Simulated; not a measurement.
# Ge3P2: one candidate of a structure search, part 3 of 3

Where does this trial cell of Ge3P2 go when cell and atoms are let free?

DFT PBE, scalar-relativistic, plane waves, PAW. Earlier steps stand in the parts before.

**4. Final relaxation**

The end of the coarse run is made exact in the group found at a tolerance of 0.06 Å and reduced to its primitive cell.

Input file input.yaml:

```yaml
crystal:
  lattice:
    - [3.0839111627, 1.78049694, 3.3472320574]
    - [-3.0839111627, 1.78049694, 3.3472320574]
    - [0.0, -3.5609938799, 3.3472320574]
  atoms:
    - { symbol: Ge, position: [0.2310382178, 0.7689617822, 0.5] }
    - { symbol: Ge, position: [0.5, 0.2310382178, 0.7689617822] }
    - { symbol: Ge, position: [0.7689617822, 0.5, 0.2310382178] }
    - { symbol: P, position: [0.2578889416, 0.2578889416, 0.2578889416] }
    - { symbol: P, position: [0.7421110584, 0.7421110584, 0.7421110584] }
basis:
  ecutwfc: 420
kpoints:
  mp_grid: { grid: [9, 9, 9] }
hamiltonian:
  xc: pbe
scf:
  occupations: { method: gaussian, width: 0.1 }
output:
  forces: true
  stress: true
  eigenvalues: true
relax:
  adjacent_minimum: "off"
  f_tol: 0.01
  max_steps: 80
  cell: { stress_tol: 0.05 }
```

The run is started by

```
$ dft run input.yaml --threads 1 --pin off --max-ram 2048MiB --backend cpu --events-out ev --progress --plain --runs-dir out
```

Log:

```text
Warning: RAYON_NUM_THREADS=1 ignored (pool sized by the plan → 1); use --threads N
Engine: dft, x86_64-unknown-linux-gnu
Pseudopotentials: kind: paw
Pseudopotential: Ge, paw, valence charge 14, recommended cutoff 420 eV (normal), Ge.paw
Pseudopotential: P, paw, valence charge 5, recommended cutoff 420 eV (normal), P.paw
Functional definition: PBE
  parameter kappa = 0.804
  parameter beta = 0.06672455060314922
  exchange = pbe_x(kappa = kappa, mu = beta*pi^2/3)
  correlation = pbe_c(beta = beta)
Crystal: 5 atoms, lattice volume = 110.276 Å³
Basis set: ecut = 420 eV, 2135 PW (Γ), exchange–correlation on 72×72×72 points (8 copies of the dense FFT grid, shifted against one another)
Bands: 32, of which v1, the nominal top of the filled ones, is band 26 counted from 1 (25 counted from 0)
Symmetry: 6 space group operations
Space group: R32 (ITA 155), of the structure as read, at distance tolerance 4.8e-5 Å
k-points: 85 of 729 (time reversal used)
Non-local potential: Ge, projectors of the file, l = 0: 2, l = 1: 2, l = 2: 3, l = 3: 1
Non-local potential: P, projectors of the file, l = 0: 2, l = 1: 2, l = 2: 2
PAW form: soft (Blöchl's): semilocal exchange-correlation on the pseudo side does not see the compensation charge
PAW one-centre angular grid: Ge, 590 points (default); XC on 64 Gauss nodes
PAW one-centre angular grid: P, 110 points (default); XC on 64 Gauss nodes
Initial density: superposition of atomic densities (neutral atoms: chi_scale 0, normalization atom), corrected by the library's trained network
Initial wavefunctions: pseudopotential atomic-orbital guess
Functional: x = pbe(κ = 0.804, μ = 0.2195149727645171), c = pbe(β = 0.06672455060314922)
SCF iter   1: F=—  HF=-14394.677926 eV  |F-HF|=—  |Δ(HF+E_count)|=         —  Δρ=1.83e-3  dr2=3.33e-3  ethr=1.77e-3  ⟨swp⟩=6.5  Hψ=12086  notcnv=0
preconditioner: auto → LDOS  [metal: Δε(μ)=0.047 eV  Ē_g=18.983 eV  σ=0.100 eV  W_gap=0.25  n_scr=20 (ndim 8)  ℏωp=25.5 eV  f_vac=0.034  D(μ)=1.63/eV (n_scr^D=6)  β→1.0]
SCF iter   2: F=—  HF=-14394.677193 eV  |F-HF|=—  |Δ(HF+E_count)|=   7.33e-4  Δρ=7.40e-4  dr2=6.94e-4  ethr=6.40e-6  ⟨swp⟩=3.0  Hψ=5809  notcnv=0  defer=1
SCF iter   3: F=—  HF=-14394.676944 eV  |F-HF|=—  |Δ(HF+E_count)|=   2.49e-4  Δρ=3.08e-4  dr2=1.40e-4  ethr=1.33e-6  ⟨swp⟩=2.0  Hψ=4834  notcnv=0  defer=1
SCF iter   4: F=—  HF=-14394.676862 eV  |F-HF|=—  |Δ(HF+E_count)|=   8.14e-5  Δρ=7.95e-5  dr2=1.01e-5  ethr=2.70e-7  ⟨swp⟩=2.0  Hψ=4830  notcnv=0  defer=1
SCF iter   5: F=—  HF=-14394.676854 eV  |F-HF|=—  |Δ(HF+E_count)|=   7.88e-6  Δρ=1.88e-5  dr2=4.10e-7  ethr=1.95e-8  ⟨swp⟩=2.0  Hψ=4844  notcnv=0  defer=1
SCF iter   6: F=-14394.676854 eV  HF=-14394.676854 eV  |F-HF|=5.43e-9  |Δ(HF+E_count)|=   2.46e-8  Δρ=3.67e-6  dr2=2.06e-8  ethr=1.92e-10  ⟨swp⟩=9.6  Hψ=13454  notcnv=0
SCF 1 converged in 6 iterations: F = -14394.676854 eV  dr2 = 2.06e-8
relax step   1: F+E_penalty+E_count = -14394.67685446 eV  Δ(F+E_penalty+E_count) = +0.000e0 eV  max|allowed force component| = 3.278e-2 eV/Å  Δτ_max = 0.0000 Å  P = +0.139 GPa  Ω = 110.276 Å³  (6 SCF iters, dr2 threshold 1.00e-7 eV, accepted)
Crystal: 5 atoms, lattice volume = 110.701 Å³
Basis set: ecut = 420 eV, 2159 PW (Γ), exchange–correlation on 72×72×72 points (8 copies of the dense FFT grid, shifted against one another)
Initial density: handed on by an earlier stage of this run
Initial wavefunctions: those handed on with the density
iter 1 solved again at ethr=2.48e-7 eV; its pass at ethr=3.10e-3 eV (dr2=1.29e-4 eV) is discarded
SCF iter   1: F=—  HF=-14394.677796 eV  |F-HF|=—  |Δ(HF+E_count)|=         —  Δρ=2.92e-4  dr2=1.40e-4  ethr=2.48e-7  ⟨swp⟩=3.1  Hψ=14287  notcnv=0
preconditioner: auto → LDOS  [metal: Δε(μ)=0.002 eV  Ē_g=18.977 eV  σ=0.100 eV  W_gap=0.01  n_scr=20 (ndim 8)  ℏωp=25.4 eV  f_vac=0.034  D(μ)=1.68/eV (n_scr^D=6)  β→1.0]
SCF iter   2: F=—  HF=-14394.677784 eV  |F-HF|=—  |Δ(HF+E_count)|=   1.25e-5  Δρ=1.49e-4  dr2=5.32e-5  ethr=2.48e-7  ⟨swp⟩=2.1  Hψ=3819  notcnv=0
SCF iter   3: F=—  HF=-14394.677766 eV  |F-HF|=—  |Δ(HF+E_count)|=   1.80e-5  Δρ=4.64e-5  dr2=6.63e-6  ethr=1.02e-7  ⟨swp⟩=3.0  Hψ=5321  notcnv=0
SCF iter   4: F=—  HF=-14394.677764 eV  |F-HF|=—  |Δ(HF+E_count)|=   1.81e-6  Δρ=9.90e-6  dr2=2.62e-7  ethr=1.28e-8  ⟨swp⟩=2.0  Hψ=3484  notcnv=0
SCF iter   5: F=-14394.677764 eV  HF=-14394.677764 eV  |F-HF|=1.52e-8  |Δ(HF+E_count)|=   3.26e-8  Δρ=3.15e-6  dr2=1.02e-8  ethr=2.06e-10  ⟨swp⟩=7.2  Hψ=11207  notcnv=0
SCF 2 converged in 5 iterations: F = -14394.677764 eV  dr2 = 1.02e-8
relax step   2: F+E_penalty+E_count = -14394.67776369 eV  Δ(F+E_penalty+E_count) = -9.092e-4 eV  max|allowed force component| = 2.074e-2 eV/Å  Δτ_max = 0.0103 Å  P = -0.029 GPa  Ω = 110.701 Å³  energy of the carried Pulay correction = -6.345e-5 eV  (5 SCF iters, dr2 threshold 1.07e-7 eV, accepted)
Crystal: 5 atoms, lattice volume = 110.672 Å³
Basis set: ecut = 420 eV, 2171 PW (Γ), exchange–correlation on 72×72×72 points (8 copies of the dense FFT grid, shifted against one another)
iter 1 solved again at ethr=7.46e-7 eV; its pass at ethr=3.10e-3 eV (dr2=3.88e-4 eV) is discarded
SCF iter   1: F=—  HF=-14394.678483 eV  |F-HF|=—  |Δ(HF+E_count)|=         —  Δρ=6.45e-4  dr2=4.52e-4  ethr=7.46e-7  ⟨swp⟩=3.0  Hψ=14752  notcnv=0
preconditioner: auto → LDOS  [metal: Δε(μ)=0.006 eV  Ē_g=18.974 eV  σ=0.100 eV  W_gap=0.03  n_scr=20 (ndim 8)  ℏωp=25.5 eV  f_vac=0.033  D(μ)=1.80/eV (n_scr^D=6)  β→1.0]
SCF iter   2: F=—  HF=-14394.678427 eV  |F-HF|=—  |Δ(HF+E_count)|=   5.64e-5  Δρ=1.70e-4  dr2=4.90e-5  ethr=7.46e-7  ⟨swp⟩=2.0  Hψ=3866  notcnv=0
SCF iter   3: F=—  HF=-14394.678432 eV  |F-HF|=—  |Δ(HF+E_count)|=   4.60e-6  Δρ=8.06e-5  dr2=1.85e-5  ethr=9.42e-8  ⟨swp⟩=3.6  Hψ=5990  notcnv=0
SCF iter   4: F=—  HF=-14394.678427 eV  |F-HF|=—  |Δ(HF+E_count)|=   4.07e-6  Δρ=1.96e-5  dr2=9.85e-7  ethr=3.55e-8  ⟨swp⟩=2.0  Hψ=3463  notcnv=0
SCF iter   5: F=—  HF=-14394.678427 eV  |F-HF|=—  |Δ(HF+E_count)|=   2.29e-7  Δρ=4.98e-6  dr2=4.81e-8  ethr=1.89e-9  ⟨swp⟩=2.0  Hψ=3503  notcnv=0
SCF iter   6: F=-14394.678427 eV  HF=-14394.678427 eV  |F-HF|=2.41e-9  |Δ(HF+E_count)|=   1.14e-8  Δρ=1.49e-6  dr2=2.30e-9  ethr=6.85e-11  ⟨swp⟩=6.4  Hψ=10870  notcnv=0
SCF 3 converged in 6 iterations: F = -14394.678427 eV  dr2 = 2.30e-9
relax step   3: F+E_penalty+E_count = -14394.67842719 eV  Δ(F+E_penalty+E_count) = -6.635e-4 eV  max|allowed force component| = 1.857e-2 eV/Å  Δτ_max = 0.0219 Å  P = -0.037 GPa  Ω = 110.672 Å³  energy of the carried Pulay correction = -5.926e-5 eV  (6 SCF iters, dr2 threshold 3.56e-8 eV, accepted)
Crystal: 5 atoms, lattice volume = 110.663 Å³
iter 1 solved again at ethr=1.00e-7 eV; its pass at ethr=3.10e-3 eV (dr2=5.22e-5 eV) is discarded
SCF iter   1: F=—  HF=-14394.678543 eV  |F-HF|=—  |Δ(HF+E_count)|=         —  Δρ=2.03e-4  dr2=5.29e-5  ethr=1.00e-7  ⟨swp⟩=3.0  Hψ=14057  notcnv=0
preconditioner: auto → LDOS  [metal: Δε(μ)=0.003 eV  Ē_g=18.974 eV  σ=0.100 eV  W_gap=0.02  n_scr=20 (ndim 8)  ℏωp=25.5 eV  f_vac=0.032  D(μ)=1.79/eV (n_scr^D=6)  β→1.0]
SCF iter   2: F=—  HF=-14394.678544 eV  |F-HF|=—  |Δ(HF+E_count)|=   2.92e-7  Δρ=1.00e-4  dr2=2.36e-5  ethr=1.00e-7  ⟨swp⟩=3.0  Hψ=5094  notcnv=0
SCF iter   3: F=—  HF=-14394.678534 eV  |F-HF|=—  |Δ(HF+E_count)|=   9.60e-6  Δρ=2.85e-5  dr2=2.00e-6  ethr=4.54e-8  ⟨swp⟩=3.0  Hψ=5126  notcnv=0
SCF iter   4: F=—  HF=-14394.678537 eV  |F-HF|=—  |Δ(HF+E_count)|=   2.56e-6  Δρ=5.90e-6  dr2=6.38e-8  ethr=3.85e-9  ⟨swp⟩=3.0  Hψ=5375  notcnv=0
SCF iter   5: F=-14394.678537 eV  HF=-14394.678537 eV  |F-HF|=2.35e-9  |Δ(HF+E_count)|=   2.95e-9  Δρ=1.60e-6  dr2=2.07e-9  ethr=4.15e-11  ⟨swp⟩=6.4  Hψ=10813  notcnv=0
SCF 4 converged in 5 iterations: F = -14394.678537 eV  dr2 = 2.07e-9
relax step   4: F+E_penalty+E_count = -14394.67853673 eV  Δ(F+E_penalty+E_count) = -1.095e-4 eV  max|allowed force component| = 2.964e-3 eV/Å  Δτ_max = 0.0031 Å  P = -0.024 GPa  Ω = 110.663 Å³  energy of the carried Pulay correction = -5.793e-5 eV  (5 SCF iters, dr2 threshold 2.16e-8 eV, accepted)
Initial wavefunctions: pseudopotential atomic-orbital guess (no wavefunctions were taken with the density)
iter 1 solved again at ethr=1.46e-7 eV; its pass at ethr=3.10e-3 eV (dr2=7.59e-5 eV) is discarded
SCF iter   1: F=—  HF=-14394.671906 eV  |F-HF|=—  |Δ(HF+E_count)|=         —  Δρ=5.54e-4  dr2=1.09e-5  ethr=1.46e-7  ⟨swp⟩=4.0  Hψ=18610  notcnv=0
preconditioner: auto → LDOS  [metal: Δε(μ)=0.005 eV  Ē_g=18.973 eV  σ=0.100 eV  W_gap=0.03  n_scr=20 (ndim 8)  ℏωp=25.5 eV  f_vac=0.032  D(μ)=1.79/eV (n_scr^D=6)  β→1.0]
SCF iter   2: F=—  HF=-14394.678592 eV  |F-HF|=—  |Δ(HF+E_count)|=   6.69e-3  Δρ=3.72e-5  dr2=4.75e-6  ethr=2.09e-8  ⟨swp⟩=2.9  Hψ=3842  notcnv=0
SCF iter   3: F=—  HF=-14394.678588 eV  |F-HF|=—  |Δ(HF+E_count)|=   3.79e-6  Δρ=2.31e-5  dr2=4.68e-7  ethr=9.14e-9  ⟨swp⟩=2.0  Hψ=3500  notcnv=0
SCF iter   4: F=—  HF=-14394.678595 eV  |F-HF|=—  |Δ(HF+E_count)|=   6.80e-6  Δρ=9.13e-6  dr2=2.47e-7  ethr=8.99e-10  ⟨swp⟩=3.3  Hψ=5831  notcnv=0
SCF iter   5: F=—  HF=-14394.678595 eV  |F-HF|=—  |Δ(HF+E_count)|=   1.66e-7  Δρ=1.39e-6  dr2=2.76e-9  ethr=4.76e-10  ⟨swp⟩=2.0  Hψ=3497  notcnv=0
SCF iter   6: F=—  HF=-14394.678595 eV  |F-HF|=—  |Δ(HF+E_count)|=   7.91e-9  Δρ=2.92e-7  dr2=6.50e-11  ethr=5.30e-12  ⟨swp⟩=3.6  Hψ=5704  notcnv=0
SCF iter   7: F=-14394.678595 eV  HF=-14394.678595 eV  |F-HF|=9.09e-12  |Δ(HF+E_count)|=  3.09e-11  Δρ=1.17e-7  dr2=1.26e-11  ethr=1.00e-12  ⟨swp⟩=6.5  Hψ=12257  notcnv=0
SCF 5 converged in 7 iterations: F = -14394.678595 eV  dr2 = 1.26e-11
relax step   5: F+E_penalty+E_count = -14394.67859482 eV  Δ(F+E_penalty+E_count) = -5.809e-5 eV  max|allowed force component| = 2.974e-3 eV/Å  Δτ_max = 0.0000 Å  P = -0.024 GPa  Ω = 110.663 Å³  stress off target by 3.24e-2 GPa  SCF on the basis re-selected at this cell (its energy is not comparable with the rows above)  (7 SCF iters)
basis re-selected at this cell: Δ(F+E_penalty+E_count) = -5.809e-5 eV, ΔP = +0.001 GPa vs the last step (what re-selecting the basis moved, of the pressure what is left beyond the Pulay correction that the steps carried, after the strain that the cell walked since its last selection, with what the two solves' SCF thresholds leave and, on support functions, any second-order correction that the steps lacked; it is no measure of the basis error at this ecutwfc). This SCF's stress stands 3.24e-2 GPa from its target on what of the cell is left free (relax.cell.stress_tol is 5.00e-2 GPa) and its largest allowed force component is 2.97e-3 eV/Å (relax.f_tol is 1.00e-2 eV/Å): within both
SCF converged after 7 iterations
Free energy (F): -14394.678595 eV
Harris-Foulkes:  -14394.678595 eV  (|F-HF|=9.09e-12)
Internal energy: -14394.669657 eV  (E = F + TS)
E sigma→0 (E₀):  -14394.674126 eV
Entropy (-TS):   -0.008938 eV (-1.788 meV/atom)
Fermi energy:    7.577029 eV
--- Per-component energies (eV) ---
  E_band       = -470.094137
  E_kinetic    = 466.512048
  E_local      = -7829.004833  (includes V_loc(G=0)·N_el)
  E_nonlocal   = 1313.260958
  E_hartree    = 3411.863329
  E_xc         = -347.142543
  E_vxc        = -311.516300  (∫ρ·V_xc dr)
  E_paw        = -7186.998410  (= ΣΔE_a)
  E_vpaw       = -933.073813  (= ΣTr[D̂ρ^β])
  E_aug_tail   = 0.000798  (compensation charges beyond the density's cutoff)
  E_ewald      = -4223.161004
  E_smearing   = -0.008938  (= −TS)
  E_closure    = -0.000000  (closes the sum)
  Σ components = -14394.678595   (vs F -14394.678595, Δ=0.00e0)
--- Forces (eV/Å), atoms counted from 1 ---
  atom   1  Ge     0.00056968    -0.00000000     0.00000000
  atom   2  Ge    -0.00028484     0.00049335    -0.00000000
  atom   3  Ge    -0.00028484    -0.00049335     0.00000000
  atom   4  P      0.00000000    -0.00000000    -0.00297403
  atom   5  P      0.00000000     0.00000000     0.00297403
  max |Σ_I F_I| component: 7.41e-17 eV/Å
--- Stress (GPa, compression-positive) ---
       -0.032433      -0.000000       0.000000
       -0.000000      -0.032433       0.000000
        0.000000       0.000000      -0.006119
  P = ⅓ Tr σ = -0.0237 GPa (-0.237 kbar)
--- Band table (eV; the first three rows and the last of 85) ---
  k-point 0: bands = ["-17.2037", "-17.1799", "-17.1718", "-17.1718", "-17.1570", "-17.1570", "-17.1472", "-17.1409", "-17.1409", "-17.1317", "-17.1317", "-17.1300", "-17.0945", "-17.0945", "-17.0920", "-5.6315", "-2.3748", "-0.0517", "-0.0517", "1.6637", "3.2904", "3.2904", "4.5230", "5.2398", "5.7749", "5.7749", "7.9377", "7.9377", "9.4333", "9.9879", "11.0332", "11.0332"]
  k-point 1: bands = ["-17.2030", "-17.1799", "-17.1728", "-17.1710", "-17.1582", "-17.1566", "-17.1468", "-17.1413", "-17.1410", "-17.1331", "-17.1310", "-17.1298", "-17.0950", "-17.0942", "-17.0907", "-5.5639", "-2.5022", "-0.3008", "0.1323", "1.6406", "3.1720", "3.7817", "4.1576", "5.2061", "5.6246", "6.2273", "7.8453", "8.1017", "9.1897", "10.1029", "10.8978", "11.1710"]
  k-point 2: bands = ["-17.2012", "-17.1802", "-17.1734", "-17.1709", "-17.1594", "-17.1569", "-17.1459", "-17.1422", "-17.1415", "-17.1346", "-17.1320", "-17.1287", "-17.0954", "-17.0934", "-17.0884", "-5.3632", "-2.8759", "-0.5326", "0.3274", "1.5673", "3.2041", "3.6590", "4.4357", "5.2360", "5.5363", "6.6682", "7.4847", "8.6413", "9.1009", "10.0369", "10.8120", "11.4568"]
  k-point 84: bands = ["-17.1880", "-17.1778", "-17.1765", "-17.1740", "-17.1586", "-17.1577", "-17.1454", "-17.1452", "-17.1393", "-17.1348", "-17.1337", "-17.1289", "-17.0954", "-17.0944", "-17.0912", "-3.7246", "-3.2084", "-1.6548", "-0.9070", "-0.5139", "2.7095", "3.0240", "3.5009", "7.4807", "8.0886", "8.4504", "9.8491", "10.0966", "10.3987", "10.8688", "11.4105", "11.9248"]
--- Relaxed structure (4 steps of the walk, 4 accepted, 1 SCFs on fresh bases) ---
  F+E_penalty+E_count = -14394.67859482 eV   max|allowed force component| = 2.974e-3 eV/Å   (the final SCF, on the basis selected at the relaxed cell)
  cell:  # Å, volume = 110.6635 Å³
    - [3.1024933767791008, 1.7912253862589702, 3.3188834169111834]
    - [-3.1024933767791008, 1.7912253862589702, 3.3188834169111834]
    - [3.8137632026572913e-34, -3.582450772468364, 3.31888341693794]
  atoms:
    - { symbol: Ge, position: [0.23144353205436602, 0.768556467945634, 0.5] }
    - { symbol: Ge, position: [0.4999999999999999, 0.2314435320543659, 0.768556467945634] }
    - { symbol: Ge, position: [0.7685564679456339, 0.5, 0.23144353205436613] }
    - { symbol: P, position: [0.25456350931750793, 0.25456350931750793, 0.2545635093175079] }
    - { symbol: P, position: [0.7454364906824921, 0.7454364906824921, 0.7454364906824922] }
```

Run time: 76 s. Hardware: 1 thread of Intel Xeon 6975P-C (Granite Rapids), shared host; peak memory 0.57 GiB.

Step by step:

| step | E - E(step 1) (eV/cell) | largest force component (eV/Å) | pressure (GPa) | volume (Å³) |
| --- | --- | --- | --- | --- |
| 1 | 0.0000 | 0.0328 | 0.14 | 110.28 |
| 2 | -0.0009 | 0.0207 | -0.03 | 110.70 |
| 3 | -0.0016 | 0.0186 | -0.04 | 110.67 |
| 4 | -0.0017 | 0.0030 | -0.02 | 110.66 |
| 5 | -0.0017 | 0.0030 | -0.02 | 110.66 |

Step 1 is the start. Step 5 repeats the geometry before it on a plane-wave basis chosen anew for that cell, so its energy need not be comparable with the rows above.

Lengths and angles in the start's conventional setting:

|  | before | after | change |
| --- | --- | --- | --- |
| a (Å) | 6.168 | 6.205 | +0.6 % |
| b (Å) | 6.168 | 6.205 | +0.6 % |
| c (Å) | 10.042 | 9.957 | -0.8 % |
| volume (Å³/atom) | 22.06 | 22.13 | +0.4 % |
| shortest distance (Å) | 2.458 | 2.457 | 0.0 % |
| space group (0.01 Å) | R32 | R32 | same |

The run keeps the 6 symmetry operations of the start, so it could not have lowered the symmetry.

**5. Changed: xc rpbe, scf.algorithm direct_min, eigensolver.kind davidson, ecutwfc left out**

Input file input.yaml:

```yaml
crystal:
  lattice:
    - [3.1024933768, 1.7912253863, 3.3188834169]
    - [-3.1024933768, 1.7912253863, 3.3188834169]
    - [0.0, -3.5824507725, 3.3188834169]
  atoms:
    - { symbol: Ge, position: [0.2314435321, 0.7685564679, 0.5] }
    - { symbol: Ge, position: [0.5, 0.2314435321, 0.7685564679] }
    - { symbol: Ge, position: [0.7685564679, 0.5, 0.2314435321] }
    - { symbol: P, position: [0.2545635093, 0.2545635093, 0.2545635093] }
    - { symbol: P, position: [0.7454364907, 0.7454364907, 0.7454364907] }
kpoints:
  mp_grid: { grid: [9, 9, 9] }
hamiltonian:
  xc: rpbe
scf:
  occupations: { method: gaussian, width: 0.1 }
  algorithm: direct_min
  eigensolver: { kind: davidson }
output:
  forces: true
  eigenvalues: true
  stress: true
```

The run is started by

```
$ dft run input.yaml --threads 1 --pin off --max-ram 2048MiB --backend cpu --events-out ev --progress --plain --runs-dir out
```

Log, shortened:

```text
Warning: RAYON_NUM_THREADS=1 ignored (pool sized by the plan → 1); use --threads N
[...]
Pseudopotentials: kind: paw
Pseudopotential: Ge, paw, valence charge 14, recommended cutoff 420 eV (normal), Ge.paw
Pseudopotential: P, paw, valence charge 5, recommended cutoff 420 eV (normal), P.paw
Functional definition: RPBE
[...]
Crystal: 5 atoms, lattice volume = 110.663 Å³
[...]
  atom   2  Ge    -0.00842982     0.01460088    -0.00000000
  atom   3  Ge    -0.00842982    -0.01460088     0.00000000
  atom   4  P     -0.00000000    -0.00000000    -0.00374303
  atom   5  P     -0.00000000     0.00000000     0.00374303
[...]
--- Stress (GPa, compression-positive) ---
        1.473920       0.000000      -0.000000
        0.000000       1.473920      -0.000000
       -0.000000      -0.000000       1.421468
  P = ⅓ Tr σ = 1.4564 GPa (14.564 kbar)
--- Band table (eV; the first three rows and the last of 85) ---
[...]
```

Run time: 34 s. Hardware: 1 thread of Intel Xeon 6975P-C (Granite Rapids), shared host; peak memory 0.8 GiB.

| run | ending | energy change | pressure (GPa) | gap (eV) | force (eV/Å) | cycles | time |
| --- | --- | --- | --- | --- | --- | --- | --- |
| step 4 | converged | - | 0.0 | 0.00 | 0.00 | - | 76 s |
| variant | converged | not comparable | 1.5 | 0.00 | 0.02 | 6 | 34 s |

Total energies don't compare across a change of functional; the pressure goes from 0.0 to 1.5 GPa. At this fixed cell a higher pressure means that this functional prefers a larger volume than the reference.

**6. What came out**

The summary covers parts 1 to 3. Changes of volume or cell count from the first structure of part 1.

| quantity | value |
| --- | --- |
| symmetry at the end (tolerance 0.05 Å) | space group R32 (No. 155) |
| conventional cell | a = 6.205 Å, b = 6.205 Å, c = 9.957 Å, α = 90.00°, β = 90.00°, γ = 120.00° |
| volume | 22.13 Å³/atom |
| energy over the elements, black P | +0.32 eV/atom |
| gap on the mesh | none (metal) |

The space group R32 (No. 155) is kept, and the volume per atom grows by 33.5 % from the first guess. The formation energy is positive, so the separate elements lie lower. No finished test with a distortion of lower symmetry is shown, so the end may be a saddle point.
